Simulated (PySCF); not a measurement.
**CH3FSn (SMILES [CH3][Sn][F]) at 3 levels**

We compute a comparison of 3 runs (TPSSh-D3(BJ)/x2c-SVPall) of CH3FSn. The job is set up through a Python script.

Program for the calculation: PySCF 2.14.0.

9 further runs of the same task are left out: 5 for a known fault of the program, 2 that didn't finish, 2 set aside as unsound or not needed.

## Step 1: The molecule

CH3FSn: 6 atoms, total charge 0, spin state singlet. SMILES: `[CH3][Sn][F]`. Geometry: relaxed at PBE0-D4/def2-TZVP.

Bond lengths: C1–Sn2 2.175 Å, Sn2–F3 1.952 Å, C1–H4 1.094 Å, C1–H5 1.094 Å, C1–H6 1.092 Å. Angles: C1–Sn2–F3 92.9°, Sn2–C1–H4 108.9°, Sn2–C1–H5 108.8°, Sn2–C1–H6 113.1°, H4–C1–H5 107.3°, H4–C1–H6 109.3°, H5–C1–H6 109.2°.

## Step 2: Energy and gradient at TPSSh-D3(BJ)/x2c-SVPall (run 1)

File run.py:

```python
# [CH3][Sn][F]
from pyscf import gto, dft

molecule = gto.M(
    atom='''
C     -0.389800     0.421200    -0.282900
Sn     0.257100    -0.620500     1.513600
F      1.621600    -1.634100     0.554100
H     -0.684900    -0.317800    -1.033900
H      0.458100     0.979400    -0.691900
H     -1.220000     1.107700    -0.105200
''',
    max_memory=1860,
    basis='x2c-svpall',
    verbose=4,
    spin=0,
)

calc0 = dft.RKS(molecule)
calc0.xc = 'tpssh'
calc0.disp = 'd3bj'
calc0.kernel()

e_final = calc0.e_tot
print(f'total energy: {e_final:.8f} hartree')
grad = calc0.nuc_grad_method().kernel()
dip = calc0.dip_moment()
pop, q = calc0.mulliken_pop()
```

Launch:

```
$ OMP_NUM_THREADS=1 python run.py
```

Log:

```text
PySCF version 2.14.0

[... 75 lines left out ...]
converged SCF energy = -6031.04452540933
total energy: -6031.04452541 hartree
[... 15 lines left out ...]
Dipole moment(X, Y, Z, Debye): -1.25565,  1.31299, -0.63486
[... 86 lines left out ...]
charge of    5H =      0.07753
```

Wall time 24 s (1 thread of Arm Neoverse V1, shared host); peak memory 0.77 GiB.

## Step 3: Energy and gradient at TPSSh-D3(BJ)/x2c-SVPall (sfX2C) (run 2)

File run.py:

```python
# [CH3][Sn][F]
import pyscf.grad
from pyscf import gto, dft

mol = gto.Mole()
mol.atom = '''
C       -0.389800       0.421200      -0.282900
Sn       0.257100      -0.620500       1.513600
F        1.621600      -1.634100       0.554100
H       -0.684900      -0.317800      -1.033900
H        0.458100       0.979400      -0.691900
H       -1.220000       1.107700      -0.105200
'''
mol.charge = 0
mol.max_memory = 1860
mol.verbose = 4
mol.basis = 'x2c-svpall'
mol.build()

ks = dft.RKS(mol, xc='tpssh')
ks = ks.sfx2c1e()
ks.disp = 'd3bj'
ks.kernel()

e_final = ks.e_tot
print(f'total energy: {e_final:.8f} hartree')
grad = ks.Gradients().kernel()
ks.analyze()
```

Launch:

```
$ OMP_NUM_THREADS=1 python run.py
```

Log:

```text
PySCF version 2.14.0

[... 109 lines left out ...]
MO #4   energy= -144.891514413657  occ= 2
[... 14 lines left out ...]
MO #19  energy= -3.40388159615882  occ= 2
[... 14 lines left out ...]
MO #34  energy= -0.219642645899194 occ= 2
[... 14 lines left out ...]
MO #49  energy= 0.493435397808348  occ= 0
[... 14 lines left out ...]
MO #64  energy= 1.75635732328746   occ= 0
[... 14 lines left out ...]
MO #79  energy= 3.21009910880546   occ= 0
[... 88 lines left out ...]
Dipole moment(X, Y, Z, Debye): -1.72686,  1.36698,  0.88465
```

It took 25 s on 1 thread of Arm Neoverse V1, shared host; peak memory 0.78 GiB.

## Step 4: Energy and forces at TPSSh-D3(BJ)/x2c-SVPall (sfX2C, Cartesian functions) (run 3)

File calc.py:

```python
# [CH3][Sn][F]
from pyscf import gto, dft

system = gto.Mole()
system.atom = '''
C       -0.389800       0.421200      -0.282900
Sn       0.257100      -0.620500       1.513600
F        1.621600      -1.634100       0.554100
H       -0.684900      -0.317800      -1.033900
H        0.458100       0.979400      -0.691900
H       -1.220000       1.107700      -0.105200
'''
system.cart = True
system.verbose = 4
system.basis = 'x2c-svpall'
system.max_memory = 1860
system.build()

mf = dft.RKS(system, xc='tpssh')
mf = mf.x2c()
mf.disp = 'd3bj'
mf.init_guess = 'vsap'
mf.kernel()

etot = mf.e_tot
print(f'total energy: {etot:.8f} hartree')
grad = mf.nuc_grad_method().kernel()
dip = mf.dip_moment()
pop, q = mf.mulliken_pop()
```

Launch:

```
$ OMP_NUM_THREADS=1 python calc.py
```

Log:

```text
PySCF version 2.14.0

[... 82 lines left out ...]
converged SCF energy = -6315.51916043585
total energy: -6315.51916044 hartree
[... 15 lines left out ...]
Dipole moment(X, Y, Z, Debye): -1.72140,  1.35978,  0.89301
[... 91 lines left out ...]
charge of    5H =      0.05470
```

Wall time 28 s (1 thread of Arm Neoverse V1, shared host); peak memory 0.83 GiB.

## Step 5: All runs side by side

```tsv
run	level	Cartesian functions	starting guess	energy (Eh)	dipole moment (D)	HOMO energy (eV)	LUMO energy (eV)	wall time
1	TPSSh-D3(BJ)/x2c-SVPall	no	minao	-6031.044525	1.92	-5.97	-3.53	24 s
2	TPSSh-D3(BJ)/x2c-SVPall (sfX2C)	no	minao	-6315.503010	2.37	-5.98	-2.79	25 s
3	TPSSh-D3(BJ)/x2c-SVPall (sfX2C, Cartesian functions)	yes	vsap	-6315.519160	2.37	-5.97	-2.77	28 s
```

## Step 6: What came out

| quantity | value |
| --- | --- |
| run 3: total energy | -6315.51916 Eh |
| run 3: dipole moment | 2.37 D |
| run 3: HOMO energy | -5.97 eV |
| run 3: LUMO energy | -2.77 eV |
| run 3: HOMO–LUMO gap | 3.19 eV |
| run 3: dispersion energy | -11.13 kJ/mol |
| run 3: largest force on an atom | 0.463 eV/Å |

Some runs of one species differ in core potentials or relativity; totals across that change don't compare. In run 1 relativity is left out where basis or elements ask for it. All runs together took 77 s, the longest 28 s.
